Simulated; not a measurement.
# DyBi: a trial structure relaxed

Aim: relax a trial structure of DyBi and see where it ends.

Program: an electronic-structure code. Level of theory: DFT PBE, scalar-relativistic, plane waves, PAW; 4f electrons in the core of a trivalent norm-conserving potential. These are calculated values, not measurements.

## Step 1: The structure to begin with

Symmetry: Pm-3m, No. 221, cubic system. The conventional cell has a = 4.064 Å, b = 4.064 Å, c = 4.064 Å, α = 90.00°, β = 90.00°, γ = 90.00°. Dy (site symmetry m-3m) has 8 Bi at 3.52 Å in its first shell of neighbours. Bi (site symmetry m-3m) has 8 Dy at 3.52 Å in its first shell of neighbours.

Structure file:

```
CELL_PARAMETERS angstrom
4.06431 0.00000 0.00000
0.00000 4.06431 0.00000
0.00000 0.00000 4.06431
ATOMIC_POSITIONS crystal
Dy 0.00000 0.00000 0.00000
Bi 0.50000 0.50000 0.50000
```

A structure generator made this guess: random cell by space group and Wyckoff sites (Pm-3m, No. 221). Lengths come from tabulated atomic sizes and are only a guess.

## Step 2: The guess as it stands, on a coarse mesh

The input, input.yaml:

```yaml
crystal:
  lattice:
    - [4.06430714, 0.0, 0.0]
    - [0.0, 4.06430714, 0.0]
    - [0.0, 0.0, 4.06430714]
  atoms:
    - { symbol: Dy, position: [0.0, 0.0, 0.0] }
    - { symbol: Bi, position: [0.5, 0.5, 0.5] }
basis:
  ecutwfc: 630
kpoints:
  mp_grid: { grid: [4, 4, 4] }
hamiltonian:
  xc: pbe
  pseudopotentials:
    kind: paw
    paw: { Dy: "pseudopotentials/pbe/nc/lanthanide_3plus/Dy.nc.paw" }
scf:
  occupations: { method: gaussian, width: 0.1 }
  lower_state_search: "off"
output:
  forces: true
  stress: true
  eigenvalues: true
```

Run with:

```sh
dft run input.yaml --threads 1 --pin off --max-ram 2560MiB --backend cpu --events-out ev --progress --plain --runs-dir out
```

Standard output:

```text
Warning: RAYON_NUM_THREADS=1 ignored (pool sized by the plan → 1); use --threads N
Dy: read from a norm-conserving record beside PAW files; such a site has no one-centre terms, and under a hybrid no exact exchange with its core (scaled_semilocal), whatever hamiltonian.pseudopotentials.frozen_core_exchange says
Engine: dft, x86_64-unknown-linux-gnu
Pseudopotentials: kind: paw
Pseudopotential: Dy, nc, valence charge 11, recommended cutoff 625.861884 eV (normal), <dir>
Pseudopotential: Bi, paw, valence charge 15, recommended cutoff 420 eV (normal), Bi.paw
Functional definition: PBE
  parameter kappa = 0.804
  parameter beta = 0.06672455060314922
  exchange = pbe_x(kappa = kappa, mu = beta*pi^2/3)
  correlation = pbe_c(beta = beta)
Crystal: 2 atoms, lattice volume = 67.137 Å³
Basis set: ecut = 630 eV, 2469 PW (Γ), exchange–correlation on 72×72×72 points (8 copies of the dense FFT grid, shifted against one another)
Bands: 17, of which v1, the nominal top of the filled ones, is band 13 counted from 1 (12 counted from 0)
Symmetry: 48 space group operations
Space group: Pm-3m (ITA 221), of the structure as read, at distance tolerance 4.1e-5 Å
k-points: 10 of 64
Non-local potential: Dy, projectors of the file, l = 0: 2, l = 1: 2, l = 2: 2, l = 3: 1
Non-local potential: Bi, projectors of the file, l = 0: 2, l = 1: 2, l = 2: 2, l = 3: 2
PAW form: soft (Blöchl's): semilocal exchange-correlation on the pseudo side does not see the compensation charge
PAW one-centre angular grid: Bi, 590 points (default); XC on 64 Gauss nodes
Initial density: superposition of atomic densities (chi_scale 0.1, normalization cell, long waves kept (reshape's long-wave potential 0.00 eV rms))
Initial wavefunctions: pseudopotential atomic-orbital guess
Functional: x = pbe(κ = 0.804, μ = 0.2195149727645171), c = pbe(β = 0.06672455060314922)
SCF iter   1: F=—  HF=-13578.936867 eV  |F-HF|=—  |Δ(HF+E_count)|=         —  Δρ=2.75e-2  dr2=1.18e0  ethr=3.10e-3  ⟨swp⟩=6.1  Hψ=876  notcnv=0
preconditioner: auto → Kerker (q_TF=auto, 2.329 Å⁻¹)  [metal: Δε(μ)=0.049 eV  Ē_g=5.642 eV  σ=0.100 eV  W_gap=0.26  n_scr=18 (ndim 8)  ℏωp=12.8 eV  f_vac=0.000  D(μ)=7.23/eV (n_scr^D=92)]
SCF iter   2: F=—  HF=-13578.655456 eV  |F-HF|=—  |Δ(HF+E_count)|=   2.81e-1  Δρ=1.39e-2  dr2=2.01e-1  ethr=3.10e-3  ⟨swp⟩=3.1  Hψ=337  notcnv=0  defer=1
SCF iter   3: F=—  HF=-13578.623080 eV  |F-HF|=—  |Δ(HF+E_count)|=   3.24e-2  Δρ=4.89e-3  dr2=1.37e-2  ethr=7.74e-4  ⟨swp⟩=2.9  Hψ=334  notcnv=0  defer=1
SCF iter   4: F=—  HF=-13578.624671 eV  |F-HF|=—  |Δ(HF+E_count)|=   1.59e-3  Δρ=2.37e-3  dr2=3.93e-3  ethr=5.27e-5  ⟨swp⟩=2.8  Hψ=319  notcnv=0  defer=1
SCF iter   5: F=—  HF=-13578.624048 eV  |F-HF|=—  |Δ(HF+E_count)|=   6.23e-4  Δρ=1.02e-3  dr2=7.83e-4  ethr=1.51e-5  ⟨swp⟩=2.4  Hψ=267  notcnv=0  defer=1
SCF iter   6: F=—  HF=-13578.623954 eV  |F-HF|=—  |Δ(HF+E_count)|=   9.42e-5  Δρ=2.42e-4  dr2=3.87e-5  ethr=3.01e-6  ⟨swp⟩=2.7  Hψ=286  notcnv=0  defer=1
SCF iter   7: F=—  HF=-13578.623909 eV  |F-HF|=—  |Δ(HF+E_count)|=   4.54e-5  Δρ=3.05e-5  dr2=5.50e-7  ethr=1.49e-7  ⟨swp⟩=3.0  Hψ=335  notcnv=0  defer=1
SCF iter   8: F=-13578.623909 eV  HF=-13578.623909 eV  |F-HF|=5.04e-9  |Δ(HF+E_count)|=   2.05e-7  Δρ=5.86e-6  dr2=1.54e-8  ethr=3.85e-10  ⟨swp⟩=10.2  Hψ=1109  notcnv=0
SCF 1 converged in 8 iterations: F = -13578.623909 eV  dr2 = 1.54e-8
SCF converged after 8 iterations
Free energy (F): -13578.623909 eV
Harris-Foulkes:  -13578.623909 eV  (|F-HF|=5.04e-9)
Internal energy: -13578.604820 eV  (E = F + TS)
E sigma→0 (E₀):  -13578.614364 eV
Entropy (-TS):   -0.019089 eV (-9.545 meV/atom)
Fermi energy:    10.269304 eV
--- Per-component energies (eV) ---
  E_band       = -231.411725
  E_kinetic    = 586.804736
  E_local      = -2086.478488  (includes V_loc(G=0)·N_el)
  E_nonlocal   = 581.804117
  E_hartree    = 657.902634
  E_xc         = -446.785656
  E_vxc        = -342.392617  (∫ρ·V_xc dr)
  E_paw        = -10663.983906  (= ΣΔE_a)
  E_vpaw       = -286.954839  (= ΣTr[D̂ρ^β])
  E_aug_tail   = -0.000076  (compensation charges beyond the density's cutoff)
  E_ewald      = -2207.868182
  E_smearing   = -0.019089  (= −TS)
  E_closure    = -0.000000  (closes the sum)
  Σ components = -13578.623909   (vs F -13578.623909, Δ=0.00e0)
--- Forces (eV/Å), atoms counted from 1 ---
  atom   1  Dy    -0.00000000     0.00000000     0.00000000
  atom   2  Bi     0.00000000    -0.00000000    -0.00000000
  max |Σ_I F_I| component: 3.52e-29 eV/Å
--- Stress (GPa, compression-positive) ---
       -6.256386      -0.000000       0.000000
       -0.000000      -6.256386       0.000000
        0.000000       0.000000      -6.256386
  P = ⅓ Tr σ = -6.2564 GPa (-62.564 kbar)
--- Band table (eV; the first three rows and the last of 10) ---
  k-point 0: bands = ["-38.4155", "-14.0730", "-14.0730", "-14.0730", "-11.9394", "-11.9394", "-11.9235", "-11.9235", "-11.9235", "-1.0047", "9.8678", "9.8678", "10.5457", "10.5457", "10.5457", "10.7799", "12.9677"]
  k-point 1: bands = ["-38.4142", "-14.1205", "-14.0720", "-14.0720", "-11.9387", "-11.9234", "-11.9234", "-11.9229", "-11.9222", "-0.6382", "7.0887", "10.0387", "10.0387", "10.0875", "11.1904", "13.0124", "13.7756"]
  k-point 2: bands = ["-38.4129", "-14.1674", "-14.0711", "-14.0711", "-11.9379", "-11.9231", "-11.9231", "-11.9223", "-11.9049", "-0.1778", "5.5399", "9.6624", "9.6624", "10.3514", "13.0586", "13.7482", "13.8016"]
  k-point 9: bands = ["-38.4078", "-14.1522", "-14.1522", "-14.1522", "-11.9255", "-11.9255", "-11.9255", "-11.8882", "-11.8882", "0.7923", "7.0515", "7.0515", "7.0515", "12.7870", "12.7870", "12.7870", "14.1820"]
```

Wall time 1.7 s (1 thread of Intel Xeon at 2.70GHz, shared host); peak memory 0.33 GiB.

Read-out: pressure -6.3 GPa, largest force 0.00 eV/Å, gap on this mesh none (metal). A guess like this is first relaxed loosely on the coarse mesh.

## Step 3: Rough relaxation on the coarse mesh

Edit input.yaml of step 2 so:

```diff
@@ -24 +24,6 @@
   eigenvalues: true
+relax:
+  adjacent_minimum: "off"
+  f_tol: 0.04
+  max_steps: 70
+  cell: { stress_tol: 0.4 }
```

Run with:

```sh
dft run input.yaml --threads 1 --pin off --max-ram 2560MiB --backend cpu --events-out ev --progress --plain --runs-dir out
```

Standard output:

```text
Warning: RAYON_NUM_THREADS=1 ignored (pool sized by the plan → 1); use --threads N
Dy: read from a norm-conserving record beside PAW files; such a site has no one-centre terms, and under a hybrid no exact exchange with its core (scaled_semilocal), whatever hamiltonian.pseudopotentials.frozen_core_exchange says
[... 9 set-up lines as earlier in the session ...]
Crystal: 2 atoms, lattice volume = 67.137 Å³
Basis set: ecut = 630 eV, 2469 PW (Γ), exchange–correlation on 72×72×72 points (8 copies of the dense FFT grid, shifted against one another)
Bands: 17, of which v1, the nominal top of the filled ones, is band 13 counted from 1 (12 counted from 0)
[... 2 set-up lines as earlier in the session ...]
k-points: 10 of 64
[... 7 set-up lines as earlier in the session ...]
SCF iter   1: F=—  HF=-13578.936867 eV  |F-HF|=—  |Δ(HF+E_count)|=         —  Δρ=2.75e-2  dr2=1.18e0  ethr=3.10e-3  ⟨swp⟩=6.1  Hψ=876  notcnv=0
preconditioner: auto → Kerker (q_TF=auto, 2.329 Å⁻¹)  [metal: Δε(μ)=0.049 eV  Ē_g=5.642 eV  σ=0.100 eV  W_gap=0.26  n_scr=18 (ndim 8)  ℏωp=12.8 eV  f_vac=0.000  D(μ)=7.23/eV (n_scr^D=92)]
SCF iter   2: F=—  HF=-13578.655465 eV  |F-HF|=—  |Δ(HF+E_count)|=   2.81e-1  Δρ=1.39e-2  dr2=2.01e-1  ethr=3.10e-3  ⟨swp⟩=3.1  Hψ=337  notcnv=0  defer=1
SCF iter   3: F=—  HF=-13578.623085 eV  |F-HF|=—  |Δ(HF+E_count)|=   3.24e-2  Δρ=4.89e-3  dr2=1.37e-2  ethr=7.74e-4  ⟨swp⟩=2.9  Hψ=334  notcnv=0  defer=1
SCF iter   4: F=—  HF=-13578.624673 eV  |F-HF|=—  |Δ(HF+E_count)|=   1.59e-3  Δρ=2.37e-3  dr2=3.93e-3  ethr=5.26e-5  ⟨swp⟩=2.8  Hψ=319  notcnv=0  defer=1
SCF iter   5: F=—  HF=-13578.624051 eV  |F-HF|=—  |Δ(HF+E_count)|=   6.22e-4  Δρ=1.02e-3  dr2=7.83e-4  ethr=1.51e-5  ⟨swp⟩=2.4  Hψ=264  notcnv=0  defer=1
SCF iter   6: F=—  HF=-13578.623954 eV  |F-HF|=—  |Δ(HF+E_count)|=   9.70e-5  Δρ=2.37e-4  dr2=3.74e-5  ethr=3.01e-6  ⟨swp⟩=2.8  Hψ=301  notcnv=0  defer=1
SCF iter   7: F=—  HF=-13578.623909 eV  |F-HF|=—  |Δ(HF+E_count)|=   4.48e-5  Δρ=3.25e-5  dr2=6.33e-7  ethr=1.44e-7  ⟨swp⟩=3.0  Hψ=321  notcnv=0  defer=1
SCF iter   8: F=-13578.623909 eV  HF=-13578.623909 eV  |F-HF|=1.49e-9  |Δ(HF+E_count)|=   1.28e-7  Δρ=5.99e-6  dr2=1.48e-8  ethr=3.85e-10  ⟨swp⟩=10.2  Hψ=1107  notcnv=0
SCF 1 converged in 8 iterations: F = -13578.623909 eV  dr2 = 1.48e-8
relax step   1: F+E_penalty+E_count = -13578.62390895 eV  Δ(F+E_penalty+E_count) = +0.000e0 eV  max|allowed force component| = 1.768e-28 eV/Å  Δτ_max = 0.0000 Å  P = -6.256 GPa  Ω = 67.137 Å³  (8 SCF iters, dr2 threshold 1.00e-7 eV, accepted)
Crystal: 2 atoms, lattice volume = 57.789 Å³
Basis set: ecut = 630 eV, 2103 PW (Γ), exchange–correlation on 72×72×72 points (8 copies of the dense FFT grid, shifted against one another)
Initial density: handed on by an earlier stage of this run
Initial wavefunctions: those handed on with the density
iter 1 solved again at ethr=4.98e-4 eV; its pass at ethr=3.10e-3 eV (dr2=1.29e-1 eV) is discarded
SCF iter   1: F=—  HF=-13578.863237 eV  |F-HF|=—  |Δ(HF+E_count)|=         —  Δρ=8.81e-3  dr2=1.30e-1  ethr=4.98e-4  ⟨swp⟩=1.7  Hψ=1337  notcnv=0
preconditioner: auto → Kerker (q_TF=auto, 2.388 Å⁻¹)  [metal: Δε(μ)=0.157 eV  Ē_g=6.586 eV  σ=0.100 eV  W_gap=0.50  n_scr=18 (ndim 8)  ℏωp=13.8 eV  f_vac=0.000  D(μ)=6.49/eV (n_scr^D=80)]
SCF iter   2: F=—  HF=-13578.836169 eV  |F-HF|=—  |Δ(HF+E_count)|=   2.71e-2  Δρ=4.27e-3  dr2=3.14e-2  ethr=4.98e-4  ⟨swp⟩=2.4  Hψ=213  notcnv=0
SCF iter   3: F=—  HF=-13578.829775 eV  |F-HF|=—  |Δ(HF+E_count)|=   6.39e-3  Δρ=9.84e-4  dr2=5.55e-4  ethr=1.21e-4  ⟨swp⟩=3.2  Hψ=301  notcnv=0
SCF iter   4: F=—  HF=-13578.829768 eV  |F-HF|=—  |Δ(HF+E_count)|=   7.54e-6  Δρ=3.40e-4  dr2=1.08e-4  ethr=2.13e-6  ⟨swp⟩=3.0  Hψ=302  notcnv=0
SCF iter   5: F=—  HF=-13578.829760 eV  |F-HF|=—  |Δ(HF+E_count)|=   7.78e-6  Δρ=1.16e-4  dr2=7.55e-6  ethr=4.14e-7  ⟨swp⟩=2.9  Hψ=318  notcnv=0
SCF iter   6: F=—  HF=-13578.829761 eV  |F-HF|=—  |Δ(HF+E_count)|=   1.40e-6  Δρ=3.65e-5  dr2=7.04e-7  ethr=2.91e-8  ⟨swp⟩=3.1  Hψ=335  notcnv=0
SCF iter   7: F=-13578.829761 eV  HF=-13578.829761 eV  |F-HF|=8.33e-9  |Δ(HF+E_count)|=   8.25e-8  Δρ=8.24e-6  dr2=3.14e-8  ethr=7.69e-10  ⟨swp⟩=9.0  Hψ=1025  notcnv=0
SCF 2 converged in 7 iterations: F = -13578.829761 eV  dr2 = 3.14e-8
relax step   2: F+E_penalty+E_count = -13578.82976123 eV  Δ(F+E_penalty+E_count) = -2.059e-1 eV  max|allowed force component| = 6.541e-30 eV/Å  Δτ_max = 0.0000 Å  P = +0.161 GPa  Ω = 57.789 Å³  energy of the carried Pulay correction = +2.932e-3 eV  (7 SCF iters, dr2 threshold 2.00e-7 eV, accepted)
Basis set: ecut = 630 eV, 2103 PW (Γ), exchange–correlation on 64×64×64 points (8 copies of the dense FFT grid, shifted against one another)
Initial wavefunctions: pseudopotential atomic-orbital guess (no wavefunctions were taken with the density)
iter 1 solved again at ethr=1.92e-7 eV; its pass at ethr=3.10e-3 eV (dr2=4.98e-5 eV) is discarded
SCF iter   1: F=—  HF=-13578.828644 eV  |F-HF|=—  |Δ(HF+E_count)|=         —  Δρ=1.57e-4  dr2=1.05e-6  ethr=1.92e-7  ⟨swp⟩=4.6  Hψ=1543  notcnv=0
preconditioner: auto → Resta (q_TF=auto, 2.388 Å⁻¹)  ε∞=5.5  [insulator: Δε(μ)=0.118 eV  Ē_g=6.527 eV  σ=0.100 eV  W_gap=0.52  n_scr=18 (ndim 8)  ℏωp=13.8 eV  f_vac=0.000  D(μ)=4.97/eV (n_scr^D=56)  ε∞_Penn≈5.5]
SCF iter   2: F=—  HF=-13578.828634 eV  |F-HF|=—  |Δ(HF+E_count)|=   1.01e-5  Δρ=8.09e-5  dr2=2.74e-7  ethr=4.03e-9  ⟨swp⟩=2.7  Hψ=304  notcnv=0
SCF iter   3: F=—  HF=-13578.828635 eV  |F-HF|=—  |Δ(HF+E_count)|=   9.55e-7  Δρ=2.14e-6  dr2=1.76e-9  ethr=1.05e-9  ⟨swp⟩=2.0  Hψ=303  notcnv=0
SCF iter   4: F=-13578.828635 eV  HF=-13578.828635 eV  |F-HF|=3.64e-11  |Δ(HF+E_count)|=  1.16e-10  Δρ=4.84e-7  dr2=1.02e-10  ethr=4.92e-12  ⟨swp⟩=9.2  Hψ=1014  notcnv=0
SCF 3 converged in 4 iterations: F = -13578.828635 eV  dr2 = 1.02e-10
relax step   3: F+E_penalty+E_count = -13578.82863516 eV  Δ(F+E_penalty+E_count) = +1.126e-3 eV  max|allowed force component| = 6.442e-30 eV/Å  Δτ_max = 0.0000 Å  P = +0.111 GPa  Ω = 57.789 Å³  stress off target by 1.11e-1 GPa  SCF on the basis re-selected at this cell (its energy is not comparable with the rows above)  (4 SCF iters)
basis re-selected at this cell: Δ(F+E_penalty+E_count) = +1.126e-3 eV, ΔP = -0.050 GPa vs the last step (what re-selecting the basis moved, of the pressure what is left beyond the Pulay correction that the steps carried, after the strain that the cell walked since its last selection, with what the two solves' SCF thresholds leave and, on support functions, any second-order correction that the steps lacked; it is no measure of the basis error at this ecutwfc). The dense FFT grid was sized anew with the basis: this SCF ran on 32×32×32 points, the steps before it on 36×36×36, so part of this shift can come from that change (see relax.cell in the input reference). This SCF's stress stands 1.11e-1 GPa from its target on what of the cell is left free (relax.cell.stress_tol is 4.00e-1 GPa) and its largest allowed force component is 6.44e-30 eV/Å (relax.f_tol is 4.00e-2 eV/Å): within both
SCF converged after 4 iterations
Free energy (F): -13578.828635 eV
Harris-Foulkes:  -13578.828635 eV  (|F-HF|=3.64e-11)
Internal energy: -13578.803789 eV  (E = F + TS)
E sigma→0 (E₀):  -13578.816212 eV
Entropy (-TS):   -0.024846 eV (-12.423 meV/atom)
Fermi energy:    12.324916 eV
--- Per-component energies (eV) ---
  E_band       = -177.001918
  E_kinetic    = 592.362308
  E_local      = -1918.762951  (includes V_loc(G=0)·N_el)
  E_nonlocal   = 581.672447
  E_hartree    = 600.041070
  E_xc         = -449.156150
  E_vxc        = -345.619774  (∫ρ·V_xc dr)
  E_paw        = -10663.942639  (= ΣΔE_a)
  E_vpaw       = -286.736331  (= ΣTr[D̂ρ^β])
  E_aug_tail   = -0.000074  (compensation charges beyond the density's cutoff)
  E_ewald      = -2321.017800
  E_smearing   = -0.024846  (= −TS)
  E_closure    = -0.000000  (closes the sum)
  Σ components = -13578.828635   (vs F -13578.828635, Δ=0.00e0)
--- Forces (eV/Å), atoms counted from 1 ---
  atom   1  Dy    -0.00000000     0.00000000    -0.00000000
  atom   2  Bi     0.00000000     0.00000000     0.00000000
  max |Σ_I F_I| component: 1.24e-29 eV/Å
--- Stress (GPa, compression-positive) ---
        0.110576       0.000000       0.000000
        0.000000       0.110576       0.000000
        0.000000       0.000000       0.110576
  P = ⅓ Tr σ = 0.1106 GPa (1.106 kbar)
--- Band table (eV; the first three rows and the last of 10) ---
  k-point 0: bands = ["-35.8420", "-11.5412", "-11.5412", "-11.5412", "-9.9864", "-9.9864", "-9.9527", "-9.9527", "-9.9527", "0.4258", "11.7180", "11.7180", "12.8010", "12.8010", "12.8010", "13.9351", "15.5219"]
  k-point 1: bands = ["-35.8391", "-11.6336", "-11.5452", "-11.5452", "-9.9847", "-9.9541", "-9.9515", "-9.9451", "-9.9451", "0.9290", "8.9066", "11.9634", "12.1192", "12.1192", "13.5836", "15.5578", "16.6606"]
  k-point 2: bands = ["-35.8361", "-11.7235", "-11.5493", "-11.5493", "-9.9831", "-9.9502", "-9.9374", "-9.9374", "-9.9221", "1.5986", "7.0306", "11.6280", "11.6280", "12.2614", "15.5947", "16.4996", "16.8556"]
  k-point 9: bands = ["-35.8249", "-11.7044", "-11.7044", "-11.7044", "-9.9313", "-9.9313", "-9.9313", "-9.8954", "-9.8954", "2.8833", "8.5567", "8.5567", "8.5567", "15.3212", "15.3212", "15.3212", "17.0408"]
--- Relaxed structure (2 steps of the walk, 2 accepted, 1 SCFs on fresh bases) ---
  F+E_penalty+E_count = -13578.82863516 eV   max|allowed force component| = 6.442e-30 eV/Å   (the final SCF, on the basis selected at the relaxed cell)
  cell:  # Å, volume = 57.7888 Å³
    - [3.8661721669250007, -1.0913603018194335e-33, -1.5407439555097887e-33]
    - [-1.0913603018194335e-33, 3.8661721669250007, 0.0]
    - [-1.5407439555097887e-33, 0.0, 3.866172166925]
  atoms:
    - { symbol: Dy, position: [3.94886893396225e-36, -3.9488689339622506e-35, 1.5795475735849e-35] }
    - { symbol: Bi, position: [0.5, 0.5, 0.5] }
```

Wall time 6.6 s (1 thread of Intel Xeon at 2.70GHz, shared host); peak memory 0.35 GiB.

Relaxation path:

| step | E - E(step 1) (eV/cell) | largest force component (eV/Å) | pressure (GPa) | volume (Å³) |
| --- | --- | --- | --- | --- |
| 1 | 0.0000 | 0.0000 | -6.26 | 67.14 |
| 2 | -0.2059 | 0.0000 | 0.16 | 57.79 |
| 3 | -0.2047 | 0.0000 | 0.11 | 57.79 |

Step 1 is the start. Step 3 repeats the geometry before it on a plane-wave basis chosen anew for that cell, so its energy need not be comparable with the rows above.

|  | before | after | change |
| --- | --- | --- | --- |
| a (Å) | 4.064 | 3.866 | -4.9 % |
| b (Å) | 4.064 | 3.866 | -4.9 % |
| c (Å) | 4.064 | 3.866 | -4.9 % |
| volume (Å³/atom) | 33.57 | 28.89 | -13.9 % |
| shortest distance (Å) | 3.520 | 3.348 | -4.9 % |
| space group (0.01 Å) | Pm-3m | Pm-3m | same |

The run keeps the 48 symmetry operations of the start, so it could not have lowered the symmetry.

[end of part 1 of 2]
